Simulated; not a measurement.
# NaBeH3: one candidate structure

Aim: relax NaBeH3 from this start, LaGa3Cu type (I4mm, No. 107), and see where it ends.

Computed with an electronic-structure code (DFT PBE, scalar-relativistic, plane waves, PAW, unless a step's input says otherwise).

## Step 1: Starting point

Symmetry: I4mm, No. 107, tetragonal system. Conventional cell: a = 3.047 Å, b = 3.047 Å, c = 7.431 Å, α = 90.00°, β = 90.00°, γ = 90.00°. Na (site symmetry 4mm) has 5 H at 1.72 to 1.84 Å as nearest neighbours. Be (site symmetry 4mm) has 4 Na at 2.31 Å and 12 H at 2.33 to 2.41 Å as nearest neighbours. H (site symmetry 2mm) is surrounded by 6 H at 1.81 to 2.15 Å and 2 Na at 1.84 Å and 4 Be at 2.40 to 2.41 Å. 

Structure file:

```cif
data_structure
_symmetry_space_group_name_H-M 'P 1'
_symmetry_Int_Tables_number 1
_cell_length_a 4.2951
_cell_length_b 4.2951
_cell_length_c 4.2951
_cell_angle_alpha 138.452
_cell_angle_beta 138.452
_cell_angle_gamma 60.212
_cell_volume 34.49
loop_
_atom_site_label
_atom_site_type_symbol
_atom_site_fract_x
_atom_site_fract_y
_atom_site_fract_z
_atom_site_occupancy
Na1 Na 0.52040 0.52040 0.00000 1
Be1 Be 0.13360 0.13360 0.00000 1
H1 H 0.88270 0.38270 0.50000 1
H2 H 0.38270 0.88270 0.50000 1
H3 H 0.75150 0.75150 0.00000 1
```

## Step 2: A first look at the start

Input file input.yaml:

```yaml
crystal:
  lattice:
    - [-1.523426766, 1.523426766, 3.7157288176]
    - [1.523426766, -1.523426766, 3.7157288176]
    - [1.523426766, 1.523426766, -3.7157288176]
  atoms:
    - { symbol: Na, position: [0.5204, 0.5204, 0.0] }
    - { symbol: Be, position: [0.1336, 0.1336, 0.0] }
    - { symbol: H, position: [0.8827, 0.3827, 0.5] }
    - { symbol: H, position: [0.3827, 0.8827, 0.5] }
    - { symbol: H, position: [0.7515, 0.7515, 0.0] }
basis:
  ecutwfc: 420
kpoints:
  mp_grid: { grid: [8, 8, 8] }
hamiltonian:
  xc: pbe
scf:
  occupations: { method: gaussian, width: 0.1 }
  lower_state_search: "off"
output:
  forces: true
  stress: true
  eigenvalues: true
```

The run is started by

```bash
dft run input.yaml --threads 1 --pin off --max-ram 2560MiB --backend cpu --events-out ev --progress --plain --runs-dir out
```

The program printed, shortened:

```text
[...]
SCF converged after 6 iterations
Free energy (F): -1619.426312 eV
[...]
E sigma→0 (E₀):  -1619.424758 eV
Entropy (-TS):   -0.003109 eV (-0.622 meV/atom)
Fermi energy:    5.452080 eV
[...]
--- Forces (eV/Å), atoms counted from 1 ---
  atom   1  Na     0.00000000     0.00000000    -1.81048198
  atom   2  Be    -0.00000000     0.00000000     2.01842905
  atom   3  H     -0.00000000     0.00000000    -0.68220313
  atom   4  H     -0.00000000     0.00000000    -0.68220313
  atom   5  H      0.00000000     0.00000000     1.15636397
[...]
--- Stress (GPa, compression-positive) ---
       30.042620       0.000000      -0.000000
        0.000000      30.042620       0.000000
       -0.000000       0.000000      19.382991
  P = ⅓ Tr σ = 26.4894 GPa (264.894 kbar)
--- Band table (eV; the first three rows and the last of 59) ---
  k-point 0: bands = ["-45.9824", "-18.0016", "-17.8958", "-17.8958", "-4.5943", "4.5774", "5.8776", "6.7910", "10.4754", "10.5249", "10.5249", "14.1745"]
[...]
```

Wall time 2.8 s (1 thread of Arm Neoverse V1, shared host); peak memory 0.3 GiB.

The probe gives pressure 26.5 GPa, largest force 2.02 eV/Å, gap on this mesh none (metal). Stress or forces are large, so a loose relaxation on a coarse mesh comes first.

## Step 3: Coarse relaxation

input.yaml: that of step 2 with these lines changed.

```diff
@@ -24 +24,6 @@
   eigenvalues: true
+relax:
+  adjacent_minimum: "off"
+  f_tol: 0.04
+  max_steps: 70
+  cell: { stress_tol: 0.4 }
```

The run is started by

```bash
dft run input.yaml --threads 1 --pin off --max-ram 2560MiB --backend cpu --events-out ev --progress --plain --runs-dir out
```

The program printed:

```text
Warning: RAYON_NUM_THREADS=1 ignored (pool sized by the plan → 1); use --threads N
Engine: dft, aarch64-unknown-linux-gnu
Pseudopotentials: kind: paw
Pseudopotential: Na, paw, valence charge 9, recommended cutoff 420 eV (normal), Na.paw
Pseudopotential: Be, paw, valence charge 2, recommended cutoff 420 eV (normal), Be.paw
Pseudopotential: H, paw, valence charge 1, recommended cutoff 420 eV (normal), H.paw
Functional definition: PBE
  parameter kappa = 0.804
  parameter beta = 0.06672455060314922
  exchange = pbe_x(kappa = kappa, mu = beta*pi^2/3)
  correlation = pbe_c(beta = beta)
Crystal: 5 atoms, lattice volume = 34.494 Å³
Basis set: ecut = 420 eV, 649 PW (Γ), exchange–correlation on 60×60×60 points (8 copies of the dense FFT grid, shifted against one another)
Bands: 12, of which v1, the nominal top of the filled ones, is band 7 counted from 1 (6 counted from 0)
Symmetry: 8 space group operations
Space group: I4mm (ITA 107), of the structure as read, at distance tolerance 3.3e-5 Å
k-points: 59 of 512 (time reversal used)
Non-local potential: Na, projectors of the file, l = 0: 3, l = 1: 2, l = 2: 1
Non-local potential: Be, projectors of the file, l = 0: 2, l = 1: 2, l = 2: 1
Non-local potential: H, projectors of the file, l = 0: 2, l = 1: 1
PAW form: soft (Blöchl's): semilocal exchange-correlation on the pseudo side does not see the compensation charge
PAW one-centre angular grid: Na, 110 points (default); XC on 64 Gauss nodes
PAW one-centre angular grid: Be, 110 points (default); XC on 64 Gauss nodes
PAW one-centre angular grid: H, 110 points (default); XC on 64 Gauss nodes
Initial density: superposition of atomic densities (neutral atoms: chi_scale 0, normalization atom), corrected by the library's trained network
Initial wavefunctions: pseudopotential atomic-orbital guess
Functional: x = pbe(κ = 0.804, μ = 0.2195149727645171), c = pbe(β = 0.06672455060314922)
SCF iter   1: F=—  HF=-1619.436518 eV  |F-HF|=—  |Δ(HF+E_count)|=         —  Δρ=8.47e-3  dr2=3.77e-2  ethr=1.77e-3  ⟨swp⟩=5.4  Hψ=4358  notcnv=0
preconditioner: auto → none  [insulator: Δε(μ)=0.146 eV  Ē_g=9.033 eV  σ=0.100 eV  W_gap=0.51  n_scr=10 (ndim 8)  ℏωp=15.5 eV  f_vac=0.000  D(μ)=0.52/eV (n_scr^D=0)  ε∞_Penn≈3.9]
SCF iter   2: F=—  HF=-1619.426890 eV  |F-HF|=—  |Δ(HF+E_count)|=   9.63e-3  Δρ=3.14e-3  dr2=3.34e-3  ethr=2.70e-4  ⟨swp⟩=1.0  Hψ=1182  notcnv=0
SCF iter   3: F=—  HF=-1619.426310 eV  |F-HF|=—  |Δ(HF+E_count)|=   5.80e-4  Δρ=8.29e-4  dr2=1.27e-4  ethr=2.39e-5  ⟨swp⟩=1.8  Hψ=805  notcnv=0
SCF iter   4: F=—  HF=-1619.426331 eV  |F-HF|=—  |Δ(HF+E_count)|=   2.15e-5  Δρ=1.86e-4  dr2=5.44e-6  ethr=9.05e-7  ⟨swp⟩=2.0  Hψ=903  notcnv=0
SCF iter   5: F=—  HF=-1619.426312 eV  |F-HF|=—  |Δ(HF+E_count)|=   1.94e-5  Δρ=4.44e-5  dr2=3.11e-7  ethr=3.89e-8  ⟨swp⟩=2.1  Hψ=1059  notcnv=0
SCF iter   6: F=-1619.426312 eV  HF=-1619.426312 eV  |F-HF|=1.01e-8  |Δ(HF+E_count)|=   2.67e-7  Δρ=7.24e-6  dr2=2.10e-8  ethr=7.14e-10  ⟨swp⟩=6.7  Hψ=3154  notcnv=0
SCF 1 converged in 6 iterations: F = -1619.426312 eV  dr2 = 2.10e-8
relax step   1: F+E_penalty+E_count = -1619.42631228 eV  Δ(F+E_penalty+E_count) = +0.000e0 eV  max|allowed force component| = 2.018e0 eV/Å  Δτ_max = 0.0000 Å  P = +26.489 GPa  Ω = 34.494 Å³  (6 SCF iters, dr2 threshold 1.00e-7 eV, accepted)
Crystal: 5 atoms, lattice volume = 38.315 Å³
Basis set: ecut = 420 eV, 761 PW (Γ), exchange–correlation on 60×60×60 points (8 copies of the dense FFT grid, shifted against one another)
Initial density: handed on by an earlier stage of this run
Initial wavefunctions: those handed on with the density
iter 1 solved again at ethr=2.95e-4 eV; its pass at ethr=3.10e-3 eV (dr2=4.13e-2 eV) is discarded
SCF iter   1: F=—  HF=-1620.417023 eV  |F-HF|=—  |Δ(HF+E_count)|=         —  Δρ=1.04e-2  dr2=4.17e-2  ethr=2.95e-4  ⟨swp⟩=1.0  Hψ=5249  notcnv=0
preconditioner: auto → Kerker (q_TF=auto, 2.307 Å⁻¹)  [metal: Δε(μ)=0.019 eV  Ē_g=8.541 eV  σ=0.100 eV  W_gap=0.11  n_scr=10 (ndim 8)  ℏωp=14.7 eV  f_vac=0.000  D(μ)=1.08/eV (n_scr^D=10)]
SCF iter   2: F=—  HF=-1620.410835 eV  |F-HF|=—  |Δ(HF+E_count)|=   6.19e-3  Δρ=6.18e-3  dr2=1.62e-2  ethr=2.95e-4  ⟨swp⟩=1.0  Hψ=708  notcnv=0
SCF iter   3: F=—  HF=-1620.407142 eV  |F-HF|=—  |Δ(HF+E_count)|=   3.69e-3  Δρ=7.79e-4  dr2=3.23e-4  ethr=1.16e-4  ⟨swp⟩=1.2  Hψ=729  notcnv=0
SCF iter   4: F=—  HF=-1620.407122 eV  |F-HF|=—  |Δ(HF+E_count)|=   2.04e-5  Δρ=2.24e-4  dr2=1.34e-5  ethr=2.31e-6  ⟨swp⟩=1.8  Hψ=808  notcnv=0
SCF iter   5: F=—  HF=-1620.407127 eV  |F-HF|=—  |Δ(HF+E_count)|=   5.36e-6  Δρ=6.00e-5  dr2=1.12e-6  ethr=9.54e-8  ⟨swp⟩=2.5  Hψ=1136  notcnv=0
SCF iter   6: F=-1620.407127 eV  HF=-1620.407127 eV  |F-HF|=1.07e-8  |Δ(HF+E_count)|=   2.01e-7  Δρ=1.70e-5  dr2=7.68e-8  ethr=3.57e-9  ⟨swp⟩=5.0  Hψ=3359  notcnv=0
SCF 2 converged in 6 iterations: F = -1620.407127 eV  dr2 = 7.68e-8
relax step   2: F+E_penalty+E_count = -1620.40712674 eV  Δ(F+E_penalty+E_count) = -9.808e-1 eV  max|allowed force component| = 1.922e0 eV/Å  Δτ_max = 0.1377 Å  P = +12.726 GPa  Ω = 38.315 Å³  energy of the carried Pulay correction = -3.672e-3 eV  (6 SCF iters, dr2 threshold 5.00e-7 eV, accepted)
Crystal: 5 atoms, lattice volume = 40.446 Å³
Basis set: ecut = 420 eV, 817 PW (Γ), exchange–correlation on 60×60×60 points (8 copies of the dense FFT grid, shifted against one another)
iter 1 solved again at ethr=4.68e-4 eV; its pass at ethr=3.10e-3 eV (dr2=6.56e-2 eV) is discarded
SCF iter   1: F=—  HF=-1621.204548 eV  |F-HF|=—  |Δ(HF+E_count)|=         —  Δρ=1.05e-2  dr2=6.62e-2  ethr=4.68e-4  ⟨swp⟩=1.0  Hψ=5466  notcnv=0
preconditioner: auto → Kerker (q_TF=auto, 2.286 Å⁻¹)  [metal: Δε(μ)=0.034 eV  Ē_g=8.556 eV  σ=0.100 eV  W_gap=0.19  n_scr=10 (ndim 8)  ℏωp=14.3 eV  f_vac=0.000  D(μ)=1.47/eV (n_scr^D=10)]
SCF iter   2: F=—  HF=-1621.193222 eV  |F-HF|=—  |Δ(HF+E_count)|=   1.13e-2  Δρ=6.42e-3  dr2=2.75e-2  ethr=4.68e-4  ⟨swp⟩=1.0  Hψ=708  notcnv=0
SCF iter   3: F=—  HF=-1621.185386 eV  |F-HF|=—  |Δ(HF+E_count)|=   7.84e-3  Δρ=8.84e-4  dr2=4.82e-4  ethr=1.97e-4  ⟨swp⟩=1.9  Hψ=833  notcnv=0
SCF iter   4: F=—  HF=-1621.185320 eV  |F-HF|=—  |Δ(HF+E_count)|=   6.61e-5  Δρ=4.09e-4  dr2=6.47e-5  ethr=3.44e-6  ⟨swp⟩=2.3  Hψ=1058  notcnv=0
SCF iter   5: F=—  HF=-1621.185319 eV  |F-HF|=—  |Δ(HF+E_count)|=   7.62e-7  Δρ=8.76e-5  dr2=3.07e-6  ethr=4.62e-7  ⟨swp⟩=2.4  Hψ=1128  notcnv=0
SCF iter   6: F=-1621.185318 eV  HF=-1621.185318 eV  |F-HF|=1.52e-8  |Δ(HF+E_count)|=   1.41e-6  Δρ=2.94e-5  dr2=2.63e-7  ethr=3.57e-9  ⟨swp⟩=5.5  Hψ=3382  notcnv=0
SCF 3 converged in 6 iterations: F = -1621.185318 eV  dr2 = 2.63e-7
relax step   3: F+E_penalty+E_count = -1621.18531777 eV  Δ(F+E_penalty+E_count) = -7.782e-1 eV  max|allowed force component| = 2.033e0 eV/Å  Δτ_max = 0.1952 Å  P = +6.197 GPa  Ω = 40.446 Å³  energy of the carried Pulay correction = -5.558e-3 eV  (6 SCF iters, dr2 threshold 5.00e-7 eV, accepted)
[... from here on, the SCF cycles and remarks between the steps are left out ...]
relax step   4: F+E_penalty+E_count = -1621.90426680 eV  Δ(F+E_penalty+E_count) = -7.189e-1 eV  max|allowed force component| = 1.387e0 eV/Å  Δτ_max = 0.1953 Å  P = +3.160 GPa  Ω = 41.730 Å³  energy of the carried Pulay correction = -6.644e-3 eV  (6 SCF iters, dr2 threshold 5.00e-7 eV, accepted)
relax step   5: F+E_penalty+E_count = -1622.47684211 eV  Δ(F+E_penalty+E_count) = -5.726e-1 eV  max|allowed force component| = 1.397e0 eV/Å  Δτ_max = 0.1951 Å  P = +2.524 GPa  Ω = 42.354 Å³  energy of the carried Pulay correction = -7.159e-3 eV  (6 SCF iters, dr2 threshold 5.00e-7 eV, accepted)
relax step   6: F+E_penalty+E_count = -1622.84073004 eV  Δ(F+E_penalty+E_count) = -3.639e-1 eV  max|allowed force component| = 1.724e0 eV/Å  Δτ_max = 0.1696 Å  P = +3.325 GPa  Ω = 42.685 Å³  energy of the carried Pulay correction = -7.429e-3 eV  (6 SCF iters, dr2 threshold 5.00e-7 eV, accepted)
relax step   7: F+E_penalty+E_count = -1623.17960651 eV  Δ(F+E_penalty+E_count) = -3.389e-1 eV  max|allowed force component| = 8.005e-1 eV/Å  Δτ_max = 0.0507 Å  P = +6.254 GPa  Ω = 39.926 Å³  energy of the carried Pulay correction = -5.108e-3 eV  (6 SCF iters, dr2 threshold 5.00e-7 eV, accepted)
relax step   8: F+E_penalty+E_count = -1623.42878454 eV  Δ(F+E_penalty+E_count) = -2.492e-1 eV  max|allowed force component| = 6.462e-1 eV/Å  Δτ_max = 0.0823 Å  P = +5.115 GPa  Ω = 40.208 Å³  energy of the carried Pulay correction = -5.352e-3 eV  (6 SCF iters, dr2 threshold 5.00e-7 eV, accepted)
relax step   9: F+E_penalty+E_count = -1623.74104450 eV  Δ(F+E_penalty+E_count) = -3.123e-1 eV  max|allowed force component| = 7.894e-1 eV/Å  Δτ_max = 0.1279 Å  P = +3.827 GPa  Ω = 40.637 Å³  energy of the carried Pulay correction = -5.722e-3 eV  (7 SCF iters, dr2 threshold 5.00e-7 eV, accepted)
relax step  10: F+E_penalty+E_count = -1624.06781127 eV  Δ(F+E_penalty+E_count) = -3.268e-1 eV  max|allowed force component| = 7.601e-1 eV/Å  Δτ_max = 0.1377 Å  P = +2.597 GPa  Ω = 41.096 Å³  energy of the carried Pulay correction = -6.112e-3 eV  (7 SCF iters, dr2 threshold 5.00e-7 eV, accepted)
relax step  11: F+E_penalty+E_count = -1624.32094151 eV  Δ(F+E_penalty+E_count) = -2.531e-1 eV  max|allowed force component| = 3.701e-1 eV/Å  Δτ_max = 0.1949 Å  P = +1.610 GPa  Ω = 41.360 Å³  energy of the carried Pulay correction = -6.335e-3 eV  (7 SCF iters, dr2 threshold 5.00e-7 eV, accepted)
relax step  12: F+E_penalty+E_count = -1624.35700202 eV  Δ(F+E_penalty+E_count) = -3.606e-2 eV  max|allowed force component| = 1.805e-1 eV/Å  Δτ_max = 0.0261 Å  P = -1.266 GPa  Ω = 42.305 Å³  energy of the carried Pulay correction = -7.119e-3 eV  (6 SCF iters, dr2 threshold 5.00e-7 eV, accepted)
relax step  13: F+E_penalty+E_count = -1624.34923662 eV  Δ(F+E_penalty+E_count) = +7.765e-3 eV  max|allowed force component| = 2.681e-1 eV/Å  Δτ_max = 0.0376 Å  P = +0.355 GPa  Ω = 41.167 Å³  energy of the carried Pulay correction = -6.172e-3 eV  (6 SCF iters, dr2 threshold 5.00e-7 eV, rejected (line search))
relax step  14: F+E_penalty+E_count = -1624.36327693 eV  Δ(F+E_penalty+E_count) = -6.275e-3 eV  max|allowed force component| = 6.083e-2 eV/Å  Δτ_max = 0.0132 Å  P = -0.247 GPa  Ω = 41.611 Å³  energy of the carried Pulay correction = -6.545e-3 eV  (7 SCF iters, accepted)
relax step  15: F+E_penalty+E_count = -1624.36599957 eV  Δ(F+E_penalty+E_count) = -2.723e-3 eV  max|allowed force component| = 1.608e-2 eV/Å  Δτ_max = 0.0170 Å  P = -0.167 GPa  Ω = 41.010 Å³  energy of the carried Pulay correction = -6.040e-3 eV  (6 SCF iters, dr2 threshold 2.31e-7 eV, accepted)
relax step  16: F+E_penalty+E_count = -1624.54478424 eV  Δ(F+E_penalty+E_count) = -1.788e-1 eV  max|allowed force component| = 2.659e-2 eV/Å  Δτ_max = 0.0000 Å  P = +3.399 GPa  Ω = 41.010 Å³  stress off target by 9.58e0 GPa  SCF on the basis re-selected at this cell (its energy is not comparable with the rows above)  (7 SCF iters)
relax step  17: F+E_penalty+E_count = -1624.59463856 eV  Δ(F+E_penalty+E_count) = -4.985e-2 eV  max|allowed force component| = 4.269e-2 eV/Å  Δτ_max = 0.0151 Å  P = +2.033 GPa  Ω = 41.992 Å³  energy of the carried Pulay correction = -9.934e-4 eV  (6 SCF iters, dr2 threshold 5.00e-7 eV, accepted)
relax step  18: F+E_penalty+E_count = -1624.63614978 eV  Δ(F+E_penalty+E_count) = -4.151e-2 eV  max|allowed force component| = 7.744e-2 eV/Å  Δτ_max = 0.0042 Å  P = +0.653 GPa  Ω = 42.896 Å³  energy of the carried Pulay correction = -1.995e-3 eV  (5 SCF iters, dr2 threshold 5.00e-7 eV, accepted)
relax step  19: F+E_penalty+E_count = -1624.63969457 eV  Δ(F+E_penalty+E_count) = -3.545e-3 eV  max|allowed force component| = 8.026e-2 eV/Å  Δτ_max = 0.0349 Å  P = +0.213 GPa  Ω = 44.366 Å³  energy of the carried Pulay correction = -3.800e-3 eV  (6 SCF iters, dr2 threshold 5.00e-7 eV, accepted)
relax step  20: F+E_penalty+E_count = -1624.64103869 eV  Δ(F+E_penalty+E_count) = -1.344e-3 eV  max|allowed force component| = 2.133e-2 eV/Å  Δτ_max = 0.0091 Å  P = -0.059 GPa  Ω = 44.243 Å³  energy of the carried Pulay correction = -3.641e-3 eV  (6 SCF iters, dr2 threshold 4.03e-7 eV, accepted)
iter 1 solved again at ethr=2.79e-7 eV; its pass at ethr=3.10e-3 eV (dr2=3.91e-5 eV) is discarded
SCF iter   1: F=—  HF=-1624.644650 eV  |F-HF|=—  |Δ(HF+E_count)|=         —  Δρ=6.30e-4  dr2=1.04e-5  ethr=2.79e-7  ⟨swp⟩=2.2  Hψ=5947  notcnv=0
preconditioner: auto → none  [metal: Δε(μ)=0.188 eV  Ē_g=9.777 eV  σ=0.100 eV  W_gap=0.50  n_scr=4 (ndim 8)  ℏωp=13.7 eV  f_vac=0.000  D(μ)=1.26/eV (n_scr^D=4)]
SCF iter   2: F=—  HF=-1624.645557 eV  |F-HF|=—  |Δ(HF+E_count)|=   9.07e-4  Δρ=3.14e-4  dr2=4.08e-6  ethr=7.39e-8  ⟨swp⟩=2.0  Hψ=890  notcnv=0
SCF iter   3: F=—  HF=-1624.645802 eV  |F-HF|=—  |Δ(HF+E_count)|=   2.45e-4  Δρ=1.46e-4  dr2=1.40e-6  ethr=2.91e-8  ⟨swp⟩=2.0  Hψ=873  notcnv=0
SCF iter   4: F=—  HF=-1624.645863 eV  |F-HF|=—  |Δ(HF+E_count)|=   6.17e-5  Δρ=1.28e-5  dr2=2.43e-8  ethr=9.99e-9  ⟨swp⟩=2.0  Hψ=884  notcnv=0
SCF iter   5: F=—  HF=-1624.645864 eV  |F-HF|=—  |Δ(HF+E_count)|=   3.19e-7  Δρ=2.78e-6  dr2=7.89e-9  ethr=1.74e-10  ⟨swp⟩=2.0  Hψ=902  notcnv=0
SCF iter   6: F=-1624.645864 eV  HF=-1624.645864 eV  |F-HF|=5.15e-9  |Δ(HF+E_count)|=   3.74e-9  Δρ=1.69e-6  dr2=4.00e-10  ethr=2.29e-11  ⟨swp⟩=3.9  Hψ=1899  notcnv=0
SCF 21 converged in 6 iterations: F = -1624.645864 eV  dr2 = 4.00e-10
relax step  21: F+E_penalty+E_count = -1624.64586378 eV  Δ(F+E_penalty+E_count) = -4.825e-3 eV  max|allowed force component| = 2.039e-2 eV/Å  Δτ_max = 0.0000 Å  P = -0.038 GPa  Ω = 44.243 Å³  stress off target by 1.83e-1 GPa  SCF on the basis re-selected at this cell (its energy is not comparable with the rows above)  (6 SCF iters)
basis re-selected at this cell: Δ(F+E_penalty+E_count) = -4.825e-3 eV, ΔP = +0.021 GPa vs the last step (what re-selecting the basis moved, of the pressure what is left beyond the Pulay correction that the steps carried, after the strain that the cell walked since its last selection, with what the two solves' SCF thresholds leave and, on support functions, any second-order correction that the steps lacked; it is no measure of the basis error at this ecutwfc). This SCF's stress stands 1.83e-1 GPa from its target on what of the cell is left free (relax.cell.stress_tol is 4.00e-1 GPa) and its largest allowed force component is 2.04e-2 eV/Å (relax.f_tol is 4.00e-2 eV/Å): within both
SCF converged after 6 iterations
Free energy (F): -1624.645864 eV
Harris-Foulkes:  -1624.645864 eV  (|F-HF|=5.15e-9)
Internal energy: -1624.639579 eV  (E = F + TS)
E sigma→0 (E₀):  -1624.642721 eV
Entropy (-TS):   -0.006285 eV (-1.257 meV/atom)
Fermi energy:    4.220888 eV
--- Per-component energies (eV) ---
  E_band       = -230.672380
  E_kinetic    = 179.606088
  E_local      = -1456.563249  (includes V_loc(G=0)·N_el)
  E_nonlocal   = 123.580320
  E_hartree    = 534.905705
  E_xc         = -84.690326
  E_vxc        = -104.530160  (∫ρ·V_xc dr)
  E_paw        = -323.793012  (= ΣΔE_a)
  E_vpaw       = -42.573561  (= ΣTr[D̂ρ^β])
  E_aug_tail   = -0.003396  (compensation charges beyond the density's cutoff)
  E_ewald      = -597.681708
  E_smearing   = -0.006285  (= −TS)
  E_closure    = 0.000000  (closes the sum)
  Σ components = -1624.645864   (vs F -1624.645864, Δ=0.00e0)
--- Forces (eV/Å), atoms counted from 1 ---
  atom   1  Na     0.00000000     0.00000000     0.01262898
  atom   2  Be    -0.00000000     0.00000000    -0.02039471
  atom   3  H      0.00000000     0.00000000     0.00022718
  atom   4  H      0.00000000    -0.00000000     0.00022718
  atom   5  H      0.00000000     0.00000000     0.00730869
  max |Σ_I F_I| component: 2.69e-6 eV/Å
--- Stress (GPa, compression-positive) ---
       -0.147992      -0.000000      -0.000000
       -0.000000      -0.147992       0.000000
       -0.000000       0.000000       0.183158
  P = ⅓ Tr σ = -0.0376 GPa (-0.376 kbar)
--- Band table (eV; the first three rows and the last of 59) ---
  k-point 0: bands = ["-49.4452", "-21.2909", "-21.2909", "-21.2834", "-6.2081", "-1.2026", "2.8094", "6.3689", "10.7241", "10.7241", "11.4948", "12.8080"]
  k-point 1: bands = ["-49.4378", "-21.3306", "-21.3242", "-21.2722", "-5.7105", "-0.6997", "3.3887", "4.3392", "9.1333", "10.9266", "11.9475", "13.3653"]
  k-point 2: bands = ["-49.4201", "-21.4171", "-21.4046", "-21.2461", "-4.2553", "0.7263", "1.8455", "4.9975", "7.3954", "9.0130", "10.2610", "13.4440"]
  k-point 58: bands = ["-49.4452", "-21.2909", "-21.2909", "-21.2840", "-6.0571", "-2.0046", "5.0556", "6.3528", "8.1598", "10.7146", "10.7146", "12.2721"]
--- Relaxed structure (19 steps of the walk, 18 accepted, 2 SCFs on fresh bases) ---
  F+E_penalty+E_count = -1624.64586378 eV   max|allowed force component| = 2.039e-2 eV/Å   (the final SCF, on the basis selected at the relaxed cell)
  cell:  # Å, volume = 44.2426 Å³
    - [-1.4009706594625058, 1.4009706594625058, 5.6353701798724645]
    - [1.4009706594625058, -1.4009706594625058, 5.6353701798724645]
    - [1.4009706594625058, 1.4009706594625058, -5.6353701798724645]
  atoms:
    - { symbol: Na, position: [0.5119977829096051, 0.5119977829096051, -7.928152261113819e-33] }
    - { symbol: Be, position: [0.2768296629294305, 0.2768296629294305, -6.387079306178926e-33] }
    - { symbol: H, position: [0.8442202526186973, 0.34422025261869726, 0.49999999999999994] }
    - { symbol: H, position: [0.34422025261869726, 0.8442202526186973, 0.49999999999999994] }
    - { symbol: H, position: [0.6936320489235702, 0.6936320489235702, -8.368185806111846e-33] }
```

Run time: 81 s. Hardware: 1 thread of Arm Neoverse V1, shared host; peak memory 0.37 GiB.

Relaxation path:

| step | energy from step 1 (eV/cell) | largest force component (eV/Å) | pressure (GPa) | volume (Å³) |
| --- | --- | --- | --- | --- |
| 1 | 0.0000 | 2.0184 | 26.49 | 34.49 |
| 2 | -0.9808 | 1.9217 | 12.73 | 38.32 |
| 3 | -1.7590 | 2.0325 | 6.20 | 40.45 |
| 4 | -2.4780 | 1.3871 | 3.16 | 41.73 |
| 5 | -3.0505 | 1.3970 | 2.52 | 42.35 |
| 6 | -3.4144 | 1.7241 | 3.32 | 42.69 |
| 7 | -3.7533 | 0.8005 | 6.25 | 39.93 |
| 8 | -4.0025 | 0.6462 | 5.12 | 40.21 |
| 9 | -4.3147 | 0.7894 | 3.83 | 40.64 |
| 10 | -4.6415 | 0.7601 | 2.60 | 41.10 |
| 11 | -4.8946 | 0.3701 | 1.61 | 41.36 |
| 12 | -4.9307 | 0.1805 | -1.27 | 42.31 |
| 13 | -4.9229 | 0.2681 | 0.36 | 41.17 |
| 14 | -4.9370 | 0.0608 | -0.25 | 41.61 |
| 15 | -4.9397 | 0.0161 | -0.17 | 41.01 |
| 16 | -5.1185 | 0.0266 | 3.40 | 41.01 |
| 17 | -5.1683 | 0.0427 | 2.03 | 41.99 |
| 18 | -5.2098 | 0.0774 | 0.65 | 42.90 |
| 19 | -5.2134 | 0.0803 | 0.21 | 44.37 |
| 20 | -5.2147 | 0.0213 | -0.06 | 44.24 |
| 21 | -5.2196 | 0.0204 | -0.04 | 44.24 |

Step 1 is the start. Steps 16, 21 each repeat the geometry before them on a plane-wave basis chosen anew, so the energy can jump there without any move. Step 13 was tried and not accepted.

Lengths and angles in the start's conventional setting:

|  | before | after | change |
| --- | --- | --- | --- |
| a (Å) | 3.047 | 2.802 | -8.0 % |
| b (Å) | 3.047 | 2.802 | -8.0 % |
| c (Å) | 7.431 | 11.271 | +51.7 % |
| volume (Å³/atom) | 6.90 | 8.85 | +28.3 % |
| shortest distance (Å) | 1.717 | 1.594 | -7.2 % |
| space group (0.01 Å) | I4mm | I4mm | same |

Forces and stress were held to the start's 8 operations: a distortion of lower symmetry was not tested.

(Part 1 of 2 ends here.)
